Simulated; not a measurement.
# CaB: a trial structure relaxed, part 2 of 2

Aim: relax a trial structure of CaB and see where it ends.

DFT PBE, scalar-relativistic, plane waves, PAW. Earlier steps stand in the parts before.

## 4. Final relaxation

The end of the coarse run is made exact in the group found at a tolerance of 0.06 Å and reduced to its primitive cell.

input.yaml

```yaml
crystal:
  lattice:
    - [3.2983759082, 0.0, 0.0]
    - [-1.6491879541, 2.8564773278, 0.0]
    - [0.0, 0.0, 7.9963655144]
  atoms:
    - { symbol: Ca, position: [0.3333333333, 0.6666666667, 0.2961468946] }
    - { symbol: Ca, position: [0.6666666667, 0.3333333333, 0.7038531054] }
    - { symbol: B, position: [0.3333333333, 0.6666666667, 0.9834807864] }
    - { symbol: B, position: [0.6666666667, 0.3333333333, 0.0165192136] }
basis:
  ecutwfc: 420
kpoints:
  mp_grid: { grid: [18, 18, 6] }
hamiltonian:
  xc: pbe
scf:
  occupations: { method: gaussian, width: 0.1 }
output:
  forces: true
  stress: true
  eigenvalues: true
relax:
  adjacent_minimum: "off"
  f_tol: 0.01
  max_steps: 80
  cell: { stress_tol: 0.05 }
```

Launch:

```bash
> dft run input.yaml --threads 1 --pin off --max-ram 2048MiB --backend cpu --events-out ev --progress --plain --runs-dir out
```

The program printed:

```text
Warning: RAYON_NUM_THREADS=1 ignored (pool sized by the plan → 1); use --threads N
Engine: dft, aarch64-unknown-linux-gnu
Pseudopotentials: kind: paw
Pseudopotential: Ca, paw, valence charge 10, recommended cutoff 420 eV (normal), Ca.paw
Pseudopotential: B, paw, valence charge 3, recommended cutoff 420 eV (normal), B.paw
Functional definition: PBE
  parameter kappa = 0.804
  parameter beta = 0.06672455060314922
  exchange = pbe_x(kappa = kappa, mu = beta*pi^2/3)
  correlation = pbe_c(beta = beta)
Crystal: 4 atoms, lattice volume = 75.340 Å³
Basis set: ecut = 420 eV, 1515 PW (Γ), exchange–correlation on 48×48×108 points (8 copies of the dense FFT grid, shifted against one another)
Bands: 17, of which v1, the nominal top of the filled ones, is band 13 counted from 1 (12 counted from 0)
Symmetry: 12 space group operations
Space group: P-3m1 (ITA 164), of the structure as read, at distance tolerance 4.2e-5 Å
k-points: 202 of 1944
Non-local potential: Ca, projectors of the file, l = 0: 3, l = 1: 2, l = 2: 2
Non-local potential: B, projectors of the file, l = 0: 2, l = 1: 2, l = 2: 1
PAW form: soft (Blöchl's): semilocal exchange-correlation on the pseudo side does not see the compensation charge
PAW one-centre angular grid: Ca, 110 points (default); XC on 64 Gauss nodes
PAW one-centre angular grid: B, 110 points (default); XC on 64 Gauss nodes
Initial density: superposition of atomic densities (neutral atoms: chi_scale 0, normalization atom), corrected by the library's trained network
Initial wavefunctions: pseudopotential atomic-orbital guess
Functional: x = pbe(κ = 0.804, μ = 0.2195149727645171), c = pbe(β = 0.06672455060314922)
SCF iter   1: F=—  HF=-3943.688804 eV  |F-HF|=—  |Δ(HF+E_count)|=         —  Δρ=5.11e-3  dr2=5.39e-2  ethr=1.77e-3  ⟨swp⟩=7.6  Hψ=20752  notcnv=0
preconditioner: auto → Kerker (q_TF=auto, 2.285 Å⁻¹)  [metal: Δε(μ)=0.003 eV  Ē_g=4.490 eV  σ=0.100 eV  W_gap=0.02  n_scr=10 (ndim 8)  ℏωp=13.5 eV  f_vac=0.000  D(μ)=2.37/eV (n_scr^D=24)]
SCF iter   2: F=—  HF=-3943.681090 eV  |F-HF|=—  |Δ(HF+E_count)|=   7.71e-3  Δρ=2.98e-3  dr2=2.06e-2  ethr=2.07e-4  ⟨swp⟩=1.0  Hψ=5050  notcnv=0
SCF iter   3: F=—  HF=-3943.676899 eV  |F-HF|=—  |Δ(HF+E_count)|=   4.19e-3  Δρ=7.45e-4  dr2=1.20e-3  ethr=7.90e-5  ⟨swp⟩=2.0  Hψ=3791  notcnv=0
SCF iter   4: F=—  HF=-3943.676726 eV  |F-HF|=—  |Δ(HF+E_count)|=   1.73e-4  Δρ=2.41e-4  dr2=6.56e-5  ethr=4.60e-6  ⟨swp⟩=2.1  Hψ=4244  notcnv=0
SCF iter   5: F=—  HF=-3943.676683 eV  |F-HF|=—  |Δ(HF+E_count)|=   4.26e-5  Δρ=4.57e-5  dr2=2.60e-6  ethr=2.52e-7  ⟨swp⟩=2.0  Hψ=4447  notcnv=0
SCF iter   6: F=—  HF=-3943.676684 eV  |F-HF|=—  |Δ(HF+E_count)|=   3.36e-7  Δρ=1.25e-5  dr2=1.44e-7  ethr=1.00e-8  ⟨swp⟩=2.0  Hψ=4379  notcnv=0
SCF iter   7: F=-3943.676684 eV  HF=-3943.676684 eV  |F-HF|=6.93e-9  |Δ(HF+E_count)|=   7.31e-8  Δρ=3.87e-6  dr2=1.44e-8  ethr=3.85e-10  ⟨swp⟩=5.3  Hψ=15842  notcnv=0
SCF 1 converged in 7 iterations: F = -3943.676684 eV  dr2 = 1.44e-8
relax step   1: F+E_penalty+E_count = -3943.67668367 eV  Δ(F+E_penalty+E_count) = +0.000e0 eV  max|allowed force component| = 9.217e-2 eV/Å  Δτ_max = 0.0000 Å  P = +0.048 GPa  Ω = 75.340 Å³  (7 SCF iters, dr2 threshold 1.00e-7 eV, accepted)
Crystal: 4 atoms, lattice volume = 77.213 Å³
Initial density: handed on by an earlier stage of this run
Initial wavefunctions: those handed on with the density
iter 1 solved again at ethr=1.76e-3 eV; its pass at ethr=3.10e-3 eV (dr2=4.58e-1 eV) is discarded
SCF iter   1: F=—  HF=-3943.702869 eV  |F-HF|=—  |Δ(HF+E_count)|=         —  Δρ=7.75e-3  dr2=4.48e-1  ethr=1.76e-3  ⟨swp⟩=1.0  Hψ=26027  notcnv=0
preconditioner: auto → Kerker (q_TF=auto, 2.276 Å⁻¹)  [metal: Δε(μ)=0.000 eV  Ē_g=4.554 eV  σ=0.100 eV  W_gap=0.00  n_scr=10 (ndim 8)  ℏωp=13.4 eV  f_vac=0.000  D(μ)=3.56/eV (n_scr^D=36)]
SCF iter   2: F=—  HF=-3943.670121 eV  |F-HF|=—  |Δ(HF+E_count)|=   3.27e-2  Δρ=3.94e-3  dr2=9.33e-2  ethr=1.72e-3  ⟨swp⟩=1.0  Hψ=3434  notcnv=0
SCF iter   3: F=—  HF=-3943.657705 eV  |F-HF|=—  |Δ(HF+E_count)|=   1.24e-2  Δρ=1.25e-3  dr2=1.33e-2  ethr=3.59e-4  ⟨swp⟩=1.4  Hψ=4179  notcnv=0
SCF iter   4: F=—  HF=-3943.655821 eV  |F-HF|=—  |Δ(HF+E_count)|=   1.88e-3  Δρ=4.29e-4  dr2=2.35e-4  ethr=5.11e-5  ⟨swp⟩=1.5  Hψ=3786  notcnv=0
SCF iter   5: F=—  HF=-3943.655811 eV  |F-HF|=—  |Δ(HF+E_count)|=   1.03e-5  Δρ=1.33e-4  dr2=2.29e-5  ethr=9.02e-7  ⟨swp⟩=2.2  Hψ=4332  notcnv=0
SCF iter   6: F=—  HF=-3943.655813 eV  |F-HF|=—  |Δ(HF+E_count)|=   2.10e-6  Δρ=4.04e-5  dr2=1.53e-6  ethr=8.81e-8  ⟨swp⟩=2.5  Hψ=5692  notcnv=0
SCF iter   7: F=-3943.655813 eV  HF=-3943.655813 eV  |F-HF|=6.99e-8  |Δ(HF+E_count)|=   4.25e-7  Δρ=1.29e-5  dr2=1.69e-7  ethr=1.54e-9  ⟨swp⟩=5.8  Hψ=16202  notcnv=0
SCF 2 converged in 7 iterations: F = -3943.655813 eV  dr2 = 1.69e-7
relax step   2: F+E_penalty+E_count = -3943.65581324 eV  Δ(F+E_penalty+E_count) = +2.087e-2 eV  max|allowed force component| = 2.873e-1 eV/Å  Δτ_max = 0.0802 Å  P = -0.112 GPa  Ω = 77.213 Å³  energy of the carried Pulay correction = -6.465e-4 eV  (7 SCF iters, dr2 threshold 4.00e-7 eV, rejected (line search))
Crystal: 4 atoms, lattice volume = 75.781 Å³
iter 1 solved again at ethr=8.10e-4 eV; its pass at ethr=3.10e-3 eV (dr2=2.11e-1 eV) is discarded
SCF iter   1: F=—  HF=-3943.705068 eV  |F-HF|=—  |Δ(HF+E_count)|=         —  Δρ=5.86e-3  dr2=2.23e-1  ethr=8.10e-4  ⟨swp⟩=1.0  Hψ=23642  notcnv=0
preconditioner: auto → Kerker (q_TF=auto, 2.283 Å⁻¹)  [metal: Δε(μ)=0.008 eV  Ē_g=4.354 eV  σ=0.100 eV  W_gap=0.04  n_scr=10 (ndim 8)  ℏωp=13.5 eV  f_vac=0.000  D(μ)=2.37/eV (n_scr^D=24)]
SCF iter   2: F=—  HF=-3943.687131 eV  |F-HF|=—  |Δ(HF+E_count)|=   1.79e-2  Δρ=3.13e-3  dr2=6.07e-2  ethr=8.10e-4  ⟨swp⟩=1.0  Hψ=3434  notcnv=0
SCF iter   3: F=—  HF=-3943.678725 eV  |F-HF|=—  |Δ(HF+E_count)|=   8.41e-3  Δρ=6.44e-4  dr2=2.78e-3  ethr=2.33e-4  ⟨swp⟩=1.2  Hψ=3480  notcnv=0
SCF iter   4: F=—  HF=-3943.678210 eV  |F-HF|=—  |Δ(HF+E_count)|=   5.14e-4  Δρ=2.81e-4  dr2=1.10e-4  ethr=1.07e-5  ⟨swp⟩=1.1  Hψ=4180  notcnv=0
SCF iter   5: F=—  HF=-3943.678194 eV  |F-HF|=—  |Δ(HF+E_count)|=   1.69e-5  Δρ=9.11e-5  dr2=9.60e-6  ethr=4.22e-7  ⟨swp⟩=2.8  Hψ=5408  notcnv=0
SCF iter   6: F=—  HF=-3943.678136 eV  |F-HF|=—  |Δ(HF+E_count)|=   5.74e-5  Δρ=2.61e-5  dr2=8.21e-7  ethr=3.69e-8  ⟨swp⟩=2.7  Hψ=5673  notcnv=0
SCF iter   7: F=—  HF=-3943.678137 eV  |F-HF|=—  |Δ(HF+E_count)|=   5.15e-7  Δρ=5.65e-6  dr2=3.07e-8  ethr=3.16e-9  ⟨swp⟩=2.0  Hψ=4168  notcnv=0
SCF iter   8: F=—  HF=-3943.678137 eV  |F-HF|=—  |Δ(HF+E_count)|=   1.08e-8  Δρ=1.59e-6  dr2=1.65e-9  ethr=1.18e-10  ⟨swp⟩=2.1  Hψ=5324  notcnv=0
SCF iter   9: F=—  HF=-3943.678137 eV  |F-HF|=—  |Δ(HF+E_count)|=  3.26e-10  Δρ=3.60e-7  dr2=1.41e-10  ethr=6.33e-12  ⟨swp⟩=2.0  Hψ=5675  notcnv=0
SCF iter  10: F=-3943.678137 eV  HF=-3943.678137 eV  |F-HF|=4.55e-13  |Δ(HF+E_count)|=  1.82e-12  Δρ=8.17e-8  dr2=7.06e-12  ethr=1.00e-12  ⟨swp⟩=4.4  Hψ=13241  notcnv=0
SCF 3 converged in 10 iterations: F = -3943.678137 eV  dr2 = 7.06e-12
relax step   3: F+E_penalty+E_count = -3943.67813665 eV  Δ(F+E_penalty+E_count) = -1.453e-3 eV  max|allowed force component| = 2.011e-2 eV/Å  Δτ_max = 0.0177 Å  P = -0.035 GPa  Ω = 75.781 Å³  energy of the carried Pulay correction = -1.537e-4 eV  (10 SCF iters, accepted)
Crystal: 4 atoms, lattice volume = 75.735 Å³
iter 1 solved again at ethr=1.70e-6 eV; its pass at ethr=3.10e-3 eV (dr2=4.43e-4 eV) is discarded
SCF iter   1: F=—  HF=-3943.678332 eV  |F-HF|=—  |Δ(HF+E_count)|=         —  Δρ=2.70e-4  dr2=4.72e-4  ethr=1.70e-6  ⟨swp⟩=2.0  Hψ=20174  notcnv=0
preconditioner: auto → Kerker (q_TF=auto, 2.283 Å⁻¹)  [metal: Δε(μ)=0.006 eV  Ē_g=4.442 eV  σ=0.100 eV  W_gap=0.03  n_scr=10 (ndim 8)  ℏωp=13.5 eV  f_vac=0.000  D(μ)=2.62/eV (n_scr^D=24)]
SCF iter   2: F=—  HF=-3943.678297 eV  |F-HF|=—  |Δ(HF+E_count)|=   3.50e-5  Δρ=1.44e-4  dr2=1.31e-4  ethr=1.70e-6  ⟨swp⟩=1.0  Hψ=3434  notcnv=0
SCF iter   3: F=—  HF=-3943.678279 eV  |F-HF|=—  |Δ(HF+E_count)|=   1.78e-5  Δρ=2.77e-5  dr2=3.90e-6  ethr=5.03e-7  ⟨swp⟩=1.4  Hψ=3511  notcnv=0
SCF iter   4: F=—  HF=-3943.678219 eV  |F-HF|=—  |Δ(HF+E_count)|=   5.99e-5  Δρ=9.65e-6  dr2=1.29e-7  ethr=1.50e-8  ⟨swp⟩=2.4  Hψ=4391  notcnv=0
SCF iter   5: F=-3943.678219 eV  HF=-3943.678219 eV  |F-HF|=3.41e-11  |Δ(HF+E_count)|=   3.29e-9  Δρ=2.82e-6  dr2=1.15e-8  ethr=9.72e-11  ⟨swp⟩=4.5  Hψ=13411  notcnv=0
SCF 4 converged in 5 iterations: F = -3943.678219 eV  dr2 = 1.15e-8
relax step   4: F+E_penalty+E_count = -3943.67821908 eV  Δ(F+E_penalty+E_count) = -8.242e-5 eV  max|allowed force component| = 1.439e-2 eV/Å  Δτ_max = 0.0025 Å  P = -0.025 GPa  Ω = 75.735 Å³  energy of the carried Pulay correction = -1.378e-4 eV  (5 SCF iters, dr2 threshold 2.53e-8 eV, accepted)
Crystal: 4 atoms, lattice volume = 75.713 Å³
iter 1 solved again at ethr=4.27e-7 eV; its pass at ethr=3.10e-3 eV (dr2=1.11e-4 eV) is discarded
SCF iter   1: F=—  HF=-3943.678320 eV  |F-HF|=—  |Δ(HF+E_count)|=         —  Δρ=1.39e-4  dr2=1.17e-4  ethr=4.27e-7  ⟨swp⟩=2.0  Hψ=20133  notcnv=0
preconditioner: auto → Kerker (q_TF=auto, 2.283 Å⁻¹)  [metal: Δε(μ)=0.009 eV  Ē_g=4.444 eV  σ=0.100 eV  W_gap=0.05  n_scr=10 (ndim 8)  ℏωp=13.5 eV  f_vac=0.000  D(μ)=2.63/eV (n_scr^D=24)]
SCF iter   2: F=—  HF=-3943.678310 eV  |F-HF|=—  |Δ(HF+E_count)|=   9.30e-6  Δρ=7.60e-5  dr2=3.43e-5  ethr=4.27e-7  ⟨swp⟩=1.0  Hψ=3434  notcnv=0
SCF iter   3: F=—  HF=-3943.678245 eV  |F-HF|=—  |Δ(HF+E_count)|=   6.52e-5  Δρ=1.40e-5  dr2=9.77e-7  ethr=1.32e-7  ⟨swp⟩=1.4  Hψ=3524  notcnv=0
SCF iter   4: F=—  HF=-3943.678245 eV  |F-HF|=—  |Δ(HF+E_count)|=   2.27e-7  Δρ=5.43e-6  dr2=3.88e-8  ethr=3.76e-9  ⟨swp⟩=1.8  Hψ=3620  notcnv=0
SCF iter   5: F=-3943.678245 eV  HF=-3943.678245 eV  |F-HF|=1.83e-10  |Δ(HF+E_count)|=  5.97e-10  Δρ=1.42e-6  dr2=3.11e-9  ethr=4.98e-11  ⟨swp⟩=4.2  Hψ=11921  notcnv=0
SCF 5 converged in 5 iterations: F = -3943.678245 eV  dr2 = 3.11e-9
relax step   5: F+E_penalty+E_count = -3943.67824490 eV  Δ(F+E_penalty+E_count) = -2.582e-5 eV  max|allowed force component| = 4.914e-3 eV/Å  Δτ_max = 0.0011 Å  P = -0.013 GPa  Ω = 75.713 Å³  energy of the carried Pulay correction = -1.302e-4 eV  (5 SCF iters, dr2 threshold 1.29e-8 eV, accepted)
Initial wavefunctions: pseudopotential atomic-orbital guess (no wavefunctions were taken with the density)
iter 1 solved again at ethr=1.28e-6 eV; its pass at ethr=3.10e-3 eV (dr2=3.33e-4 eV) is discarded
SCF iter   1: F=—  HF=-3943.678445 eV  |F-HF|=—  |Δ(HF+E_count)|=         —  Δρ=8.15e-6  dr2=8.29e-9  ethr=1.28e-6  ⟨swp⟩=2.7  Hψ=28869  notcnv=0
eigensolver tolerance schedule: the retry pair's looser diagonalisation over-reported the residual by 40132.49 of it (diagonalisation noise at an unbounded share of the residual, at the tolerance the schedule requests for it); recorded, not acted on — ethr = c·dr2/N_el stays at c = 1.0e-1
preconditioner: auto → Kerker (q_TF=auto, 2.283 Å⁻¹)  [metal: Δε(μ)=0.009 eV  Ē_g=4.446 eV  σ=0.100 eV  W_gap=0.05  n_scr=10 (ndim 8)  ℏωp=13.5 eV  f_vac=0.000  D(μ)=2.64/eV (n_scr^D=24)]
SCF iter   2: F=—  HF=-3943.678384 eV  |F-HF|=—  |Δ(HF+E_count)|=   6.08e-5  Δρ=4.58e-6  dr2=3.24e-9  ethr=3.19e-11  ⟨swp⟩=3.7  Hψ=8185  notcnv=0
SCF iter   3: F=—  HF=-3943.678384 eV  |F-HF|=—  |Δ(HF+E_count)|=   1.57e-8  Δρ=8.74e-7  dr2=9.41e-10  ethr=1.24e-11  ⟨swp⟩=2.3  Hψ=5087  notcnv=0
SCF iter   4: F=—  HF=-3943.678384 eV  |F-HF|=—  |Δ(HF+E_count)|=  2.69e-10  Δρ=3.93e-7  dr2=1.64e-10  ethr=3.62e-12  ⟨swp⟩=1.2  Hψ=3566  notcnv=0
SCF iter   5: F=-3943.678384 eV  HF=-3943.678384 eV  |F-HF|=2.73e-12  |Δ(HF+E_count)|=  5.14e-11  Δρ=1.66e-7  dr2=3.09e-11  ethr=1.00e-12  ⟨swp⟩=3.9  Hψ=13707  notcnv=0
SCF 6 converged in 5 iterations: F = -3943.678384 eV  dr2 = 3.09e-11
relax step   6: F+E_penalty+E_count = -3943.67838376 eV  Δ(F+E_penalty+E_count) = -1.389e-4 eV  max|allowed force component| = 4.921e-3 eV/Å  Δτ_max = 0.0000 Å  P = -0.011 GPa  Ω = 75.713 Å³  stress off target by 2.40e-2 GPa  SCF on the basis re-selected at this cell (its energy is not comparable with the rows above)  (5 SCF iters)
basis re-selected at this cell: Δ(F+E_penalty+E_count) = -1.389e-4 eV, ΔP = +0.002 GPa vs the last step (what re-selecting the basis moved, of the pressure what is left beyond the Pulay correction that the steps carried, after the strain that the cell walked since its last selection, with what the two solves' SCF thresholds leave and, on support functions, any second-order correction that the steps lacked; it is no measure of the basis error at this ecutwfc). This SCF's stress stands 2.40e-2 GPa from its target on what of the cell is left free (relax.cell.stress_tol is 5.00e-2 GPa) and its largest allowed force component is 4.92e-3 eV/Å (relax.f_tol is 1.00e-2 eV/Å): within both
SCF converged after 5 iterations
Free energy (F): -3943.678384 eV
Harris-Foulkes:  -3943.678384 eV  (|F-HF|=2.73e-12)
Internal energy: -3943.665172 eV  (E = F + TS)
E sigma→0 (E₀):  -3943.671778 eV
Entropy (-TS):   -0.013212 eV (-3.303 meV/atom)
Fermi energy:    7.517660 eV
--- Per-component energies (eV) ---
  E_band       = -267.295611
  E_kinetic    = 646.613590
  E_local      = -1528.716324  (includes V_loc(G=0)·N_el)
  E_nonlocal   = 152.201034
  E_hartree    = 506.263456
  E_xc         = -336.220596
  E_vxc        = -415.440037  (∫ρ·V_xc dr)
  E_paw        = -1873.808825  (= ΣΔE_a)
  E_vpaw       = -134.480726  (= ΣTr[D̂ρ^β])
  E_aug_tail   = -0.000019  (compensation charges beyond the density's cutoff)
  E_ewald      = -1509.997489
  E_smearing   = -0.013212  (= −TS)
  E_closure    = -0.000000  (closes the sum)
  Σ components = -3943.678384   (vs F -3943.678384, Δ=0.00e0)
--- Forces (eV/Å), atoms counted from 1 ---
  atom   1  Ca     0.00000000     0.00000000    -0.00100167
  atom   2  Ca     0.00000000    -0.00000000     0.00100167
  atom   3  B     -0.00000000    -0.00000000     0.00492133
  atom   4  B      0.00000000     0.00000000    -0.00492133
  max |Σ_I F_I| component: 9.25e-18 eV/Å
--- Stress (GPa, compression-positive) ---
       -0.023998       0.000000       0.000000
        0.000000      -0.023998       0.000000
       -0.000000       0.000000       0.013943
  P = ⅓ Tr σ = -0.0114 GPa (-0.114 kbar)
--- Band table (eV; the first three rows and the last of 202) ---
  k-point 0: bands = ["-33.6211", "-33.6105", "-14.6308", "-14.5002", "-14.4566", "-14.4566", "-14.4490", "-14.4490", "-2.1923", "3.6029", "4.2175", "7.1922", "8.2538", "8.2614", "8.2614", "10.4460", "10.4460"]
  k-point 1: bands = ["-33.6211", "-33.6106", "-14.6274", "-14.5037", "-14.4565", "-14.4565", "-14.4491", "-14.4491", "-2.1854", "3.3346", "4.6006", "6.9866", "8.2599", "8.2599", "8.3435", "10.4647", "10.4647"]
  k-point 2: bands = ["-33.6210", "-33.6107", "-14.6199", "-14.5116", "-14.4563", "-14.4563", "-14.4493", "-14.4493", "-2.1714", "3.0424", "5.2323", "6.5098", "8.2568", "8.2568", "8.4785", "10.5065", "10.5065"]
  k-point 201: bands = ["-33.5241", "-33.5241", "-14.8542", "-14.8506", "-14.8506", "-14.8324", "-14.4494", "-14.4494", "1.7578", "1.7578", "3.8601", "7.1590", "7.1590", "7.9426", "8.8289", "8.8289", "9.2981"]
--- Relaxed structure (5 steps of the walk, 4 accepted, 1 SCFs on fresh bases) ---
  F+E_penalty+E_count = -3943.67838376 eV   max|allowed force component| = 4.921e-3 eV/Å   (the final SCF, on the basis selected at the relaxed cell)
  cell:  # Å, volume = 75.7132 Å³
    - [3.2991750264634065, -4.010835449035881e-34, 0.0]
    - [-1.6495875132317033, 2.857169384448508, 1.3025570209740898e-33]
    - [0.0, 3.646352079119486e-33, 8.032122911198224]
  atoms:
    - { symbol: Ca, position: [0.33333333333333326, 0.6666666666666665, 0.29439190841492213] }
    - { symbol: Ca, position: [0.6666666666666665, 0.33333333333333326, 0.7056080915850776] }
    - { symbol: B, position: [0.33333333333333326, 0.6666666666666665, 0.9840591826904354] }
    - { symbol: B, position: [0.6666666666666665, 0.33333333333333326, 0.015940817309564544] }
```

It took 74 s on 1 thread of Arm Neoverse V2, shared host; peak memory 0.49 GiB.

The steps of the relaxation:

| step | E - E(step 1) (eV/cell) | largest force component (eV/Å) | pressure (GPa) | volume (Å³) |
| --- | --- | --- | --- | --- |
| 1 | 0.0000 | 0.0922 | 0.05 | 75.34 |
| 2 | 0.0209 | 0.2873 | -0.11 | 77.21 |
| 3 | -0.0015 | 0.0201 | -0.03 | 75.78 |
| 4 | -0.0015 | 0.0144 | -0.02 | 75.74 |
| 5 | -0.0016 | 0.0049 | -0.01 | 75.71 |
| 6 | -0.0017 | 0.0049 | -0.01 | 75.71 |

Step 1 is the start. Step 6 repeats the geometry before it on a plane-wave basis chosen anew for that cell, so its energy need not be comparable with the rows above. Step 2 was tried and not accepted.

|  | before | after | change |
| --- | --- | --- | --- |
| a (Å) | 3.298 | 3.299 | 0.0 % |
| b (Å) | 3.298 | 3.299 | 0.0 % |
| c (Å) | 7.996 | 8.032 | +0.4 % |
| volume (Å³/atom) | 18.83 | 18.93 | +0.5 % |
| shortest distance (Å) | 1.923 | 1.922 | 0.0 % |
| space group (0.01 Å) | P-3m1 | P-3m1 | same |

The run keeps the 12 symmetry operations of the start, so it could not have lowered the symmetry.

## 5. Changed: xc revpbe

input.yaml

```yaml
crystal:
  lattice:
    - [3.2991750265, 0.0, 0.0]
    - [-1.6495875132, 2.8571693844, 0.0]
    - [0.0, 0.0, 8.0321229112]
  atoms:
    - { symbol: Ca, position: [0.3333333333, 0.6666666667, 0.2943919084] }
    - { symbol: Ca, position: [0.6666666667, 0.3333333333, 0.7056080916] }
    - { symbol: B, position: [0.3333333333, 0.6666666667, 0.9840591827] }
    - { symbol: B, position: [0.6666666667, 0.3333333333, 0.0159408173] }
basis:
  ecutwfc: 420
kpoints:
  mp_grid: { grid: [18, 18, 6] }
hamiltonian:
  xc: revpbe
scf:
  occupations: { method: gaussian, width: 0.1 }
output:
  forces: true
  eigenvalues: true
  stress: true
```

Launch:

```bash
> dft run input.yaml --threads 1 --pin off --max-ram 2048MiB --backend cpu --events-out ev --progress --plain --runs-dir out
```

The program printed, shortened:

```text
Warning: RAYON_NUM_THREADS=1 ignored (pool sized by the plan → 1); use --threads N
[...]
[... 3 set-up lines as earlier in the session ...]
Functional definition: revPBE
[...]
Crystal: 4 atoms, lattice volume = 75.713 Å³
Basis set: ecut = 420 eV, 1515 PW (Γ), exchange–correlation on 48×48×108 points (8 copies of the dense FFT grid, shifted against one another)
Bands: 17, of which v1, the nominal top of the filled ones, is band 13 counted from 1 (12 counted from 0)
[... 2 set-up lines as earlier in the session ...]
k-points: 202 of 1944
[...]
SCF iter   1: F=—  HF=-3951.442453 eV  |F-HF|=—  |Δ(HF+E_count)|=         —  Δρ=5.47e-3  dr2=6.34e-2  ethr=1.77e-3  ⟨swp⟩=7.6  Hψ=20819  notcnv=0
[...]
SCF converged after 7 iterations
Free energy (F): -3951.429231 eV
[...]
E sigma→0 (E₀):  -3951.422815 eV
Entropy (-TS):   -0.012832 eV (-3.208 meV/atom)
Fermi energy:    7.619754 eV
[...]
--- Forces (eV/Å), atoms counted from 1 ---
  atom   1  Ca    -0.00000000    -0.00000000     0.04667028
  atom   2  Ca     0.00000000     0.00000000    -0.04667028
  atom   3  B      0.00000000     0.00000000    -0.03036749
  atom   4  B     -0.00000000    -0.00000000     0.03036749
[...]
--- Stress (GPa, compression-positive) ---
        1.532404      -0.000000      -0.000000
       -0.000000       1.532404      -0.000000
       -0.000000      -0.000000       1.294103
  P = ⅓ Tr σ = 1.4530 GPa (14.530 kbar)
--- Band table (eV; the first three rows and the last of 202) ---
  k-point 0: bands = ["-33.6269", "-33.6165", "-14.5863", "-14.4573", "-14.4245", "-14.4245", "-14.4171", "-14.4171", "-2.1422", "3.7005", "4.3145", "7.3086", "8.3645", "8.3645", "8.3678", "10.5618", "10.5618"]
[...]
```

It took 10 s on 1 thread of Arm Neoverse V2, shared host; peak memory 0.46 GiB.

| run | ending | energy change | pressure (GPa) | gap (eV) | force (eV/Å) | cycles | time |
| --- | --- | --- | --- | --- | --- | --- | --- |
| step 4 | converged | - | 0.0 | 0.00 | 0.00 | - | 74 s |
| variant | converged | not comparable | 1.5 | 0.00 | 0.05 | 7 | 10 s |

Total energies don't compare across a change of functional; the pressure goes from 0.0 to 1.5 GPa and the largest force goes from 0.00 to 0.05 eV/Å. At this fixed cell a higher pressure means that this functional prefers a larger volume than the reference.

## 6. Summary of results

This closing draws on all 2 parts. Changes of volume or cell count from the first structure of part 1.

| quantity | value |
| --- | --- |
| symmetry at the end (tolerance 0.05 Å) | space group P-3m1 (No. 164) |
| conventional cell | a = 3.299 Å, b = 3.299 Å, c = 8.032 Å, α = 90.00°, β = 90.00°, γ = 120.00° |
| volume | 18.93 Å³/atom |
| energy over the elements | +0.47 eV/atom |
| gap on the mesh | none (metal) |

What this shows: The space group P-3m1 (No. 164) is kept, and the volume per atom shrinks by 25.7 % from the first guess. With a positive formation energy it can't be a ground state. No finished test with a distortion of lower symmetry is shown, so the end may be a saddle point.
